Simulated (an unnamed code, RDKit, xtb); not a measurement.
# Which structure has the formula MgGaNH5O?

Task: start from the formula MgGaNH5O (odd number of electrons), draw up candidate structures, narrow them down in stages, and characterise the one that lies lowest at 600 K.

The funnel: GFN2-xTB relaxations, single points with a density functional, relaxations at B3LYP-D3(BJ)/def2-SVP, harmonic vibrations, and a last energy at a higher level. All values are calculated.

6 further runs of the same task are left out: 1 for a known fault of the program, 3 that didn't finish, 2 set aside as unsound or not needed.

**1. Drawing up candidates**

A program enumerates the bonding patterns with one Lewis structure each (two rings at most, one unusual centre or charged pair), with their diastereomers. O–O, O–halogen and N–halogen bonds and N–N–N chains are not drawn. That gives 56 candidates.

c029 [NH2][Mg-]([OH2+])[GaH]; c046 O[NH2+][MgH-][GaH]; c084 [NH2][Ga][OH+][MgH2-]; c093 [O][GaH2-][NH2+][MgH]; c108 [OH2+][GaH2-][NH][Mg]; c133 [NH][Mg-]([OH2+])[GaH2]; c139 [NH2][Ga][MgH-][OH2+]; c151 [O][GaH][NH2+][MgH2-]; c165 [MgH2-][OH+][NH][GaH]; c192 [OH2+][MgH-][NH][GaH]; c216 [NH][MgH-][OH+][GaH2]; c226 [O][N@H+]([MgH2-])[GaH2]; c228 [NH][Mg][GaH2-][OH2+]; c242 [NH][GaH][OH+][MgH2-]; c304 N[O+]([Mg])[GaH3-]; c407 [NH2][Ga@H-]([OH2+])[Mg]; c438 [NH][O+]([MgH])[GaH3-]; c449 O[N@H+]([Mg])[GaH3-]; c458 N[O+]([MgH2-])[GaH]; c483 [NH3+][MgH-][GaH][O]; c484 [NH3+][Mg-]([OH])[GaH]; c488 [MgH2-][OH+][N][GaH2]; c550 [NH3+][Ga@H-]([O])[MgH]; c557 [NH][OH+][GaH2-][MgH]; c564 [NH][GaH2-][OH+][MgH]; c568 [MgH][N][OH+][GaH3-]; c578 [OH2+][MgH-][N][GaH2]; c580 [NH][Mg][OH+][GaH3-]; c585 N[OH+][GaH2-][Mg]; c629 [O][NH2+][GaH2-][MgH]; c639 [NH3+][Ga@H-]([OH])[Mg]; c654 [NH2][MgH-][OH+][GaH]; c659 [MgH2-][NH2+][O][GaH]; c673 [NH2][GaH2-][OH+][Mg]; c687 O[N@H+]([MgH2-])[GaH]; c689 [O][N@H+]([MgH])[GaH3-]; c699 [OH][MgH-][NH2+][GaH]; c713 [Mg][NH][OH+][GaH3-]; c718 [NH][OH+][MgH-][GaH2]; c737 O[NH2+][GaH2-][Mg]; and 16 more.

Candidates are built by distance geometry, with a force field where one applies, in up to four conformers (letters a to d). 5 starts with atoms placed at random are added, to find patterns that the rules miss.

**2. Cheap relaxation of all starts**

All 142 starts are relaxed the same way. One of them, c108c (enumerated, embedded by distance geometry and UFF), in full:

Contents of start.xyz:

```xyz
9
c108c
Ga    -1.189115     0.570555    -1.068389
Mg    -2.539940    -0.477467    -3.789987
N     -0.532389    -0.060154    -2.981925
O     -2.538513    -0.451732    -0.160535
H     -3.105906    -0.430324    -0.694704
H     -2.756249    -0.245146     0.683857
H      0.240088     0.577320    -0.083562
H     -1.663575     2.085292    -1.148658
H     -0.035918    -0.784778    -2.594680
```

Launch:

```
$ xtb start.xyz --gfn 2 --opt --uhf 1
```

What it wrote (excerpt; [...] marks lines left out):

```text
* xtb version 6.7.1
[...]
          :  # basis functions                  33          :
[...]
          :  # electrons                        21          :
[...]
          :  Hamiltonian                  GFN2-xTB          :
[...]
          :  net charge                          0          :
          :  unpaired electrons                  1          :
[...]
   *** convergence criteria satisfied after 21 iterations ***
[...]
   *** GEOMETRY OPTIMIZATION CONVERGED AFTER 82 ITERATIONS ***
[...]
   *** convergence criteria satisfied after 3 iterations ***
[...]
         ::                     SUMMARY                     ::
         :::::::::::::::::::::::::::::::::::::::::::::::::::::
         :: total energy             -11.235586568737 Eh    ::
         :: gradient norm              0.000339222210 Eh/a0 ::
         :: HOMO-LUMO gap              4.346823771895 eV    ::
         ::.................................................::
         :: SCC energy               -11.301755106996 Eh    ::
         :: -> isotropic ES            0.084637641375 Eh    ::
         :: -> anisotropic ES          0.005098891512 Eh    ::
         :: -> anisotropic XC          0.001247469705 Eh    ::
         :: -> dispersion             -0.004871186477 Eh    ::
         :: repulsion energy           0.066168538260 Eh    ::
         :: add. restraining           0.000000000000 Eh    ::
         :: total charge              -0.000000000000 e     ::
         :::::::::::::::::::::::::::::::::::::::::::::::::::::
[...]
        11        1.0000           -0.2836262              -7.7179 (HOMO)
        12                         -0.1238833              -3.3710 (LUMO)
[...]
          | TOTAL ENERGY              -11.235586568737 Eh   |
          | GRADIENT NORM               0.000339222210 Eh/α |
          | HOMO-LUMO GAP               4.346823771895 eV   |
           -------------------------------------------------
[...]
```

**3. Distinct minima at GFN2-xTB**

133 of the 142 relaxations converged; 64 ended on a minimum already found. 69 distinct structures remain, the lowest 22 here:

| label | start | SMILES after | spin | energy (kcal/mol) | note |
| --- | --- | --- | --- | --- | --- |
| c654b | drawn and random | [NH2]1[MgH][OH][GaH]1 ‡ | doublet | 0.0 | bonds changed |
| c654a | drawn | [NH2]1[MgH2][OH][Ga]1 ‡ | doublet | 0.3 | bonds changed |
| c673c | drawn | [NH2]1[Mg][OH][GaH2]1 ‡ | doublet | 0.5 | bonds changed |
| c578a | drawn | [NH2]1[MgH2][OH][Ga]1 ‡ | doublet | 2.5 | bonds changed |
| c796a | drawn | [MgH][OH][Ga].[NH3] ‡ | doublet | 6.5 | loosely bound |
| c970a | drawn | [H].[NH3][MgH][O][Ga] ‡ | doublet | 11.4 | loosely bound |
| c944b | drawn | N.[H][H].[Mg][O][Ga] | doublet | 11.7 | loosely bound |
| c743a | drawn | [NH2][GaH][OH][MgH] ‡ | doublet | 12.3 | bonds changed |
| c673b | drawn | [NH2][GaH2][OH][Mg] ‡ | doublet | 13.4 |  |
| c029a | drawn | [NH3].[OH][Ga][MgH] ‡ | doublet | 14.4 | loosely bound |
| c639a | drawn | N.[MgH].[OH][Ga] | doublet | 14.7 | fell apart |
| c639b | drawn | N.[MgH].[OH][Ga] | doublet | 14.7 | fell apart |
| c772a | drawn | [NH3+][GaH2-][O][Mg] | doublet | 17.7 | bonds changed |
| c133a | drawn | [H][H].[NH2][Mg][Ga][OH] ‡ | doublet | 21.7 | loosely bound |
| c917b | drawn | [H][H].[NH2]1[MgH][O][Ga]1 ‡ | doublet | 21.9 | fell apart |
| c550b | drawn | N.[MgH][O][GaH] | doublet | 22.9 | fell apart |
| c216c | drawn | [H][H].[NH]1[MgH][OH][Ga]1 ‡ | doublet | 27.0 | fell apart |
| c564c | drawn | [NH]1[MgH][OH][GaH2]1 ‡ | doublet | 29.5 | bonds changed |
| c407a | drawn | [H].[Mg][NH2][Ga].[OH2] ‡ | doublet | 31.0 | loosely bound |
| c139a | drawn | [H].[Mg][NH2][Ga].[OH2] ‡ | doublet | 31.0 | loosely bound |
| c228a | drawn | [NH2][Mg][OH][GaH2] ‡ | doublet | 32.6 | bonds changed |
| c197 | random | [OH][MgH][NH2][GaH] ‡ | doublet | 32.6 |  |

‡ marks the bonded skeleton alone, with all bonds drawn single: no Lewis structure was assigned that passes a check against the bond lengths.

GFN2-xTB has no spin polarisation, so it can't rank spin states and is rough for open shells.

**4. Single points on the low minima**

A choice of the minima (the low ones first, few conformers of a pattern, up to a cap) and the lowest that fell apart get a single point at r2SCAN-D4/def2-SVP on the tight-binding geometry, and one at HF/STO-3G for comparison. The first, c654b:

Contents of input.yaml:

```yaml
basis:
  gaussian:
    orbitals: def2-SVP
crystal:
  periodic: [false, false, false]
  atoms:
    - {symbol: Ga, position_ang: [-0.625373, 1.657675, -1.758755]}
    - {symbol: Mg, position_ang: [0.342013, -0.960052, -0.836325]}
    - {symbol: "N", position_ang: [-0.192928, 0.776028, 0.118180]}
    - {symbol: O, position_ang: [-0.072142, -0.108348, -2.453141]}
    - {symbol: H, position_ang: [0.522555, 1.300991, 0.624751]}
    - {symbol: H, position_ang: [-1.010161, 0.776281, 0.731499]}
    - {symbol: H, position_ang: [0.870455, -2.364476, -0.409178]}
    - {symbol: H, position_ang: [-0.089382, -0.265025, -3.399708]}
    - {symbol: H, position_ang: [-1.007111, 2.435646, -3.449573]}
magnetization:
  spin_polarized: true
  initial_magnetization: 1
hamiltonian:
  xc: {name: r2SCAN}
  dispersion: d4
scf:
  lower_state_search: "off"
```

Launch:

```
$ dft run input.yaml --threads 2 --pin off --max-ram 4350MiB --events-out events.jsonl --progress --plain --runs-dir runs
```

What it wrote (excerpt; [...] marks lines left out):

```text
Warning: RAYON_NUM_THREADS=2 ignored (pool sized by the plan → 2); use --threads N
Functional definition: r2SCAN
  name "r2SCAN"
[...]
1139 factors; their error is unknown
[...]
mean field -61427.52855341 eV, -2257.4200372636 hartree, gradient 8.4e-6 eV, S^2 0.764526; 0 other end points of the search recorded, 0 dependent functions left out
reference -61427.52857908 eV, -2257.4200382068 hartree; 32, 31 occupied and 71, 72 virtual orbitals, 1139 factors
Total energy: -61427.57439983 eV, -2257.4217220885 hartree
Checks for a lower state left out: stability, starts, cluster_reference, orbital_swaps, neighbouring_geometries, increment
```

It took 4.5 s on 2 threads of Arm Neoverse V1, shared host.

Relative energies in kcal/mol, each column from its lowest structure that stays in one piece:

| label | SMILES | spin | GFN2-xTB | HF/STO-3G | r2SCAN-D4/def2-SVP |
| --- | --- | --- | --- | --- | --- |
| c673c | [NH2]1[Mg][OH][GaH2]1 ‡ | doublet | 0.5 | 46.7 | 0.0 |
| c772a | [NH3+][GaH2-][O][Mg] | doublet | 17.7 | 118.5 | 24.9 |
| c673b | [NH2][GaH2][OH][Mg] ‡ | doublet | 13.4 | 81.9 | 30.1 |
| c944b | N.[H][H].[Mg][O][Ga] | doublet | 11.7 | 79.5 | 39.9 |
| c654b | [NH2]1[MgH][OH][GaH]1 ‡ | doublet | 0.0 | 11.4 | 40.6 |
| c564c | [NH]1[MgH][OH][GaH2]1 ‡ | doublet | 29.5 | 0.0 | 43.2 |
| c743a | [NH2][GaH][OH][MgH] ‡ | doublet | 12.3 | 3.1 | 43.6 |
| c970a | [H].[NH3][MgH][O][Ga] ‡ | doublet | 11.4 | 34.7 | 46.7 |
| c796a | [MgH][OH][Ga].[NH3] ‡ | doublet | 6.5 | 130.8 | 49.1 |
| c578a | [NH2]1[MgH2][OH][Ga]1 ‡ | doublet | 2.5 | 34.5 | 50.9 |
| c654a | [NH2]1[MgH2][OH][Ga]1 ‡ | doublet | 0.3 | 48.6 | 59.0 |
| c133a | [H][H].[NH2][Mg][Ga][OH] ‡ | doublet | 21.7 | 109.1 | 67.8 |
| c029a | [NH3].[OH][Ga][MgH] ‡ | doublet | 14.4 | 148.2 | 70.6 |
| c639a | N.[MgH].[OH][Ga] | doublet | 14.7 | 164.7 | 74.7 |

‡ marks the bonded skeleton alone, with all bonds drawn single: no Lewis structure was assigned that passes a check against the bond lengths.

**5. Patterns that tight binding lost**

Some ordinary bonding patterns rearranged or fell apart under GFN2-xTB. Their starts are relaxed at r2SCAN-D4/def2-SVP instead (label ending in r). The first, c449ar:

Contents of input.yaml:

```yaml
crystal:
  periodic: [false, false, false]
  atoms:
    - {symbol: Ga, position_ang: [0.501147, 0.314867, -2.280812]}
    - {symbol: Mg, position_ang: [-0.957291, -1.348381, 0.192185]}
    - {symbol: "N", position_ang: [-0.754651, 0.432720, -0.778763]}
    - {symbol: O, position_ang: [-0.231861, 1.368446, 0.123300]}
    - {symbol: H, position_ang: [-0.475360, 1.060832, 0.964941]}
    - {symbol: H, position_ang: [-1.648910, 0.824795, -1.129056]}
    - {symbol: H, position_ang: [1.896812, -0.235879, -1.676163]}
    - {symbol: H, position_ang: [-0.118594, -0.791683, -3.284360]}
    - {symbol: H, position_ang: [0.687584, 1.709637, -2.969386]}
basis:
  gaussian:
    orbitals: def2-SVP
magnetization:
  spin_polarized: true
  initial_magnetization: 1
hamiltonian:
  xc: r2scan
  dispersion: d4
relax:
  f_tol: 0.01
```

Launch:

```
$ dft run input.yaml --threads 2 --pin off --max-ram 4350MiB --events-out events.jsonl --progress --plain --runs-dir runs
```

What it wrote (excerpt; [...] marks lines left out):

```text
Warning: RAYON_NUM_THREADS=2 ignored (pool sized by the plan → 2); use --threads N
[...]
[... 2 set-up lines as earlier in the session ...]
[...]
1139 factors; their error is unknown
[...]
mean field -61424.20453963 eV, -2257.2978820100 hartree, gradient 7.3e-5 eV, S^2 0.751353; 0 other end points of the search recorded, 0 dependent functions left out
[...]
reference -61424.20456316 eV, -2257.2978828749 hartree; 32, 31 occupied and 71, 72 virtual orbitals, 1139 factors
[...]
Atom 4 at    -0.741571     1.315133     0.923478 Å, force    -0.001698     0.000886     0.002681 eV/Å
Atom 5 at    -1.783377     0.892230    -1.000840 Å, force     0.001801     0.000247     0.003393 eV/Å
Atom 6 at     1.316907    -0.752671    -1.544601 Å, force     0.000347     0.000171    -0.001457 eV/Å
Atom 7 at    -0.515713    -0.587210    -3.463234 Å, force     0.000028    -0.000473     0.000276 eV/Å
Atom 8 at     1.043952     1.603369    -2.750969 Å, force    -0.000343    -0.000229    -0.000310 eV/Å
Dipole moment:    -0.453946     0.143741     0.544944 e Å
```

Run time: 4.1 min. Hardware: 2 threads of Arm Neoverse V1, shared host.

Energies at r2SCAN-D4/def2-SVP after that relaxation, from the lowest structure of the screen (which was not relaxed at this level):

| label | SMILES | spin | energy (kcal/mol) |
| --- | --- | --- | --- |
| c449ar | [H]1[GaH2][NH]2[OH][Mg]12 ‡ | doublet | 91.7 |
| c639ar | [NH3+][Ga@H-]([OH])[Mg] | doublet | 46.3 |
| c737ar | [OH][NH2][GaH2][Mg] ‡ | doublet | 118.6 |
| c046ar | [OH][NH2][MgH][H][Ga] ‡ | doublet | 115.9 |

‡ marks the bonded skeleton alone, with all bonds drawn single: no Lewis structure was assigned that passes a check against the bond lengths.

**6. Refinement at B3LYP-D3(BJ)/def2-SVP**

3 candidates are relaxed at B3LYP-D3(BJ)/def2-SVP (chosen among the lowest in one piece). The first, c673c:

Contents of input.yaml:

```yaml
crystal:
  periodic: [false, false, false]
  atoms:
    - {symbol: Ga, position_ang: [1.604533, -0.569722, 1.406844]}
    - {symbol: Mg, position_ang: [0.982322, 2.275675, 1.242196]}
    - {symbol: N, position_ang: [0.950646, 0.666219, 2.767005]}
    - {symbol: O, position_ang: [1.641629, 0.829003, 0.110509]}
    - {symbol: H, position_ang: [1.574450, 0.808805, 3.564636]}
    - {symbol: H, position_ang: [0.035317, 0.441365, 3.162874]}
    - {symbol: H, position_ang: [3.058918, -1.055779, 1.682914]}
    - {symbol: H, position_ang: [0.539165, -1.629389, 0.995268]}
    - {symbol: H, position_ang: [1.940148, 0.645374, -0.785581]}
basis:
  gaussian: {orbitals: def2-SVP}
total_charge: 0
magnetization: {spin_polarized: true, initial_magnetization: 1}
hamiltonian: {xc: {name: B3LYP}, dispersion: d3bj}
relax: {f_tol: 0.003}
```

Launch:

```
$ dft run input.yaml --threads 2 --pin off --max-ram 4350MiB --events-out events.jsonl --progress --plain --runs-dir runs
```

What it wrote (excerpt; [...] marks lines left out):

```text
Warning: RAYON_NUM_THREADS=2 ignored (pool sized by the plan → 2); use --threads N
[...]
Functional definition: B3LYP
  name "B3LYP"
[...]
1063 factors; integrals over basis functions are off by at most 3.3e-4 eV
[...]
mean field -61433.90700298 eV, -2257.6544409616 hartree, gradient 4.5e-5 eV, S^2 0.750558; 0 other end points of the search recorded, 0 dependent functions left out
[...]
Atom 4 at     1.573447     0.815957     3.526221 Å, force    -0.000023     0.000043     0.000443 eV/Å
Atom 5 at     0.043508     0.462902     3.110381 Å, force    -0.000203    -0.000023     0.000029 eV/Å
Atom 6 at     3.117531    -1.069291     1.732002 Å, force    -0.000011     0.000068    -0.000008 eV/Å
Atom 7 at     0.484779    -1.674609     1.014104 Å, force     0.000125    -0.000184     0.000015 eV/Å
Atom 8 at     1.907249     0.727378    -0.784725 Å, force    -0.000087     0.000056    -0.000084 eV/Å
Dipole moment:    -0.064303     0.168824     0.094768 e Å
```

It took 56 s on 2 threads of Arm Neoverse V1, shared host.

Energy change by step (eV): 0.0000, -0.0981, -0.1213, -0.1172, -0.1244, -0.1250, -0.1251, -0.1251.

After the run. Bond lengths: Ga1–N3 2.006 Å, Mg2–N3 2.129 Å, Ga1–O4 1.974 Å, Mg2–O4 1.958 Å, N3–H5 1.023 Å, N3–H6 1.023 Å, Ga1–H7 1.576 Å, Ga1–H8 1.576 Å, O4–H9 0.963 Å. Some angles: Ga1–N3–Mg2 93.7°, N3–Ga1–O4 84.5°, N3–Mg2–O4 81.7°, Ga1–O4–Mg2 100.2°, Ga1–N3–H5 112.7°, Ga1–N3–H6 112.7°, Mg2–N3–H5 116.4°, Mg2–N3–H6 116.4°, N3–Ga1–H7 111.1°, N3–Ga1–H8 111.1°.

**7. The relaxed candidates**

| label | spin | r2SCAN-D4/def2-SVP (kcal/mol) | B3LYP-D3(BJ)/def2-SVP, relaxed (kcal/mol) | time | note |
| --- | --- | --- | --- | --- | --- |
| c673c | doublet | 0.0 | 0.0 | 56 s |  |
| c772a | doublet | 24.9 | 23.5 | 3.9 min |  |
| c673b | doublet | 30.1 | 24.3 | 84 s | rearranged to [NH2][GaH]1[H][Mg][OH]1 ‡ |

‡ marks the bonded skeleton alone, with all bonds drawn single: no Lewis structure was assigned that passes a check against the bond lengths.

c673c: Bond lengths: Ga1–N3 2.006 Å, Mg2–N3 2.129 Å, Ga1–O4 1.974 Å, Mg2–O4 1.958 Å, N3–H5 1.023 Å, N3–H6 1.023 Å, Ga1–H7 1.576 Å, Ga1–H8 1.576 Å, O4–H9 0.963 Å. Some angles: Ga1–N3–Mg2 93.7°, N3–Ga1–O4 84.5°, N3–Mg2–O4 81.7°, Ga1–O4–Mg2 100.2°, Ga1–N3–H5 112.7°, Ga1–N3–H6 112.7°, Mg2–N3–H5 116.4°, Mg2–N3–H6 116.4°, N3–Ga1–H7 111.1°, N3–Ga1–H8 111.1°.

c772a: Bond lengths: Ga1–N3 2.172 Å, Ga1–O4 1.820 Å, Mg2–O4 1.808 Å, N3–H5 1.021 Å, N3–H6 1.021 Å, N3–H7 1.024 Å, Ga1–H8 1.586 Å, Ga1–H9 1.586 Å. Some angles: N3–Ga1–O4 89.9°, Ga1–O4–Mg2 155.9°, Ga1–N3–H5 116.4°, Ga1–N3–H6 116.4°, Ga1–N3–H7 96.5°, N3–Ga1–H8 101.7°, N3–Ga1–H9 101.7°, O4–Ga1–H8 116.3°, O4–Ga1–H9 116.3°, H5–N3–H6 108.7°.

c673b: Bond lengths: Ga1–N3 1.853 Å, Ga1–O4 1.985 Å, Mg2–O4 1.930 Å, N3–H5 1.017 Å, N3–H6 1.017 Å, Ga1–H7 1.705 Å, Ga1–H8 1.567 Å, O4–H9 0.963 Å. Some angles: N3–Ga1–O4 106.8°, Ga1–O4–Mg2 95.8°, Ga1–N3–H5 119.7°, Ga1–N3–H6 117.5°, N3–Ga1–H7 115.6°, N3–Ga1–H8 119.7°, O4–Ga1–H7 83.0°, O4–Ga1–H8 111.3°, Ga1–O4–H9 121.0°, Mg2–O4–H9 142.8°.

**8. Harmonic analysis of the finalists**

The lowest few in one piece go on as finalists. Harmonic vibrations at B3LYP-D3(BJ)/def2-SVP test each finalist and give the zero-point energy and the thermal terms. The first, c673c:

Contents of input.yaml:

```yaml
crystal:
  periodic: [false, false, false]
  atoms:
    - {symbol: Ga, position_ang: [1.627410, -0.666710, 1.415606]}
    - {symbol: Mg, position_ang: [0.984049, 2.277940, 1.283691]}
    - {symbol: "N", position_ang: [0.956732, 0.704633, 2.717478]}
    - {symbol: O, position_ang: [1.632423, 0.833351, 0.131907]}
    - {symbol: H, position_ang: [1.573447, 0.815957, 3.526221]}
    - {symbol: H, position_ang: [0.043508, 0.462902, 3.110381]}
    - {symbol: H, position_ang: [3.117531, -1.069291, 1.732002]}
    - {symbol: H, position_ang: [0.484779, -1.674609, 1.014104]}
    - {symbol: H, position_ang: [1.907249, 0.727378, -0.784725]}
basis:
  gaussian:
    orbitals: def2-SVP
phonons: {}
scf:
  lower_state_search: off
magnetization:
  spin_polarized: true
  initial_magnetization: 1
hamiltonian:
  xc: {name: B3LYP}
  dispersion: d3bj
```

Launch:

```
$ dft run input.yaml --threads 2 --pin off --max-ram 4350MiB --events-out events.jsonl --progress --plain --runs-dir runs
```

What it wrote (excerpt; [...] marks lines left out):

```text
Warning: RAYON_NUM_THREADS=2 ignored (pool sized by the plan → 2); use --threads N
[... 2 set-up lines as earlier in the session ...]
[...]
1061 factors; integrals over basis functions are off by at most 3.1e-4 eV
[...]
mean field -61434.03304068 eV, -2257.6590727619 hartree, gradient 3.9e-6 eV, S^2 0.750478; 0 other end points of the search recorded, 0 dependent functions left out
[...]
Atom 7 at     0.484779    -1.674609     1.014104 Å, force     0.000139    -0.000203     0.000019 eV/Å
Atom 8 at     1.907249     0.727378    -0.784725 Å, force    -0.000086     0.000052    -0.000083 eV/Å
Dipole moment:    -0.064303     0.168823     0.094768 e Å
Vibrations: 85.70 267.48 294.26 392.83 408.64 446.56 498.62 505.33 531.51 535.88 670.98 740.18 794.82 797.74 817.85 1556.34 1928.19 1934.19 3485.12 3554.14 3900.58 cm⁻¹, zero-point energy 1.496920 eV
Checks for a lower state left out: stability, starts, cluster_reference, orbital_swaps, neighbouring_geometries, increment
```

It took 2.7 min on 2 threads of Arm Neoverse V1, shared host.

**9. Thermal terms of the finalists**

At 600 K and 1 atm, ideal gas, rigid rotor and harmonic oscillator:

| label | SMILES | spin | point group | lowest mode (cm⁻¹) | zero-point (kcal/mol) | G − E (kcal/mol) |
| --- | --- | --- | --- | --- | --- | --- |
| c673c | [NH2]1[Mg][OH][GaH2]1 ‡ | doublet | Cs | 86 | 34.5 | -13.2 |
| c772a | [NH3+][GaH2-][O][Mg] | doublet | Cs | 66 | 34.7 | -16.7 |
| c673b | [NH2][GaH]1[H][Mg][OH]1 ‡ | doublet | C1 | 81 | 33.4 | -17.0 |

Chiral structures get −RT ln 2 for their mirror image.

‡ marks the bonded skeleton alone, with all bonds drawn single: no Lewis structure was assigned that passes a check against the bond lengths.

**10. Energies at the top level**

Single points at CCSD(T)/def2-SVP + MP2/def2-TZVPP - MP2/def2-SVP on the refined geometries decide the order.

c673c, CCSD(T)/def2-SVP:

Contents of input.yaml:

```yaml
crystal:
  periodic: [false, false, false]
  atoms:
    - symbol: Ga
      position_ang: [1.627410, -0.666710, 1.415606]
    - symbol: Mg
      position_ang: [0.984049, 2.277940, 1.283691]
    - symbol: "N"
      position_ang: [0.956732, 0.704633, 2.717478]
    - symbol: O
      position_ang: [1.632423, 0.833351, 0.131907]
    - symbol: H
      position_ang: [1.573447, 0.815957, 3.526221]
    - symbol: H
      position_ang: [0.043508, 0.462902, 3.110381]
    - symbol: H
      position_ang: [3.117531, -1.069291, 1.732002]
    - symbol: H
      position_ang: [0.484779, -1.674609, 1.014104]
    - symbol: H
      position_ang: [1.907249, 0.727378, -0.784725]
basis:
  gaussian:
    orbitals: def2-SVP
magnetization:
  spin_polarized: true
  initial_magnetization: 1
correlation:
  method: ccsd_t
  frozen_orbitals: {H: 0, Mg: 1, "N": 1, Ga: 9, O: 1}
scf:
  omitted_lower_state_checks: [cluster_reference]
```

Launch:

```
$ dft run input.yaml --threads 2 --pin off --max-ram 4350MiB --events-out events.jsonl --progress --plain --runs-dir runs
```

What it wrote (excerpt; [...] marks lines left out):

```text
Warning: RAYON_NUM_THREADS=2 ignored (pool sized by the plan → 2); use --threads N
Functional definition: HF
  name "HF"
[...]
1003 factors; integrals over basis functions are off by at most 1.1e-3 eV
[...]
mean field -61355.33783488 eV, -2254.7670772903 hartree, gradient 3.1e-6 eV, S^2 0.750606; 0 other end points of the search recorded, 0 dependent functions left out
12 core orbitals not correlated: weight in the atoms' cores, before any rotation towards them, 1.000 or more for the frozen orbitals, at most 0.000 for the correlated occupied ones
reference -61355.33783488 eV, -2254.7670772903 hartree; 20, 19 occupied and 71, 72 virtual orbitals, 1003 factors
second order -16.84645323 eV of doubles, -0.00000000 eV of singles
cycle   1  -16.67994595 eV  change    1.7e-1 eV  update   1.1e-1
[...]
cycle   9  -17.30495492 eV  change   -2.6e-5 eV  update   3.6e-5
perturbative correction -0.46224828 eV, -0.0169873111 hartree
Total energy: -61373.10503809 eV, -2255.4200099651 hartree
Checks for a lower state left out: cluster_reference
```

Run time: 52 s. Hardware: 2 threads of Arm Neoverse V1, shared host; peak memory 1.1 GiB.

[end of part 1 of 2]
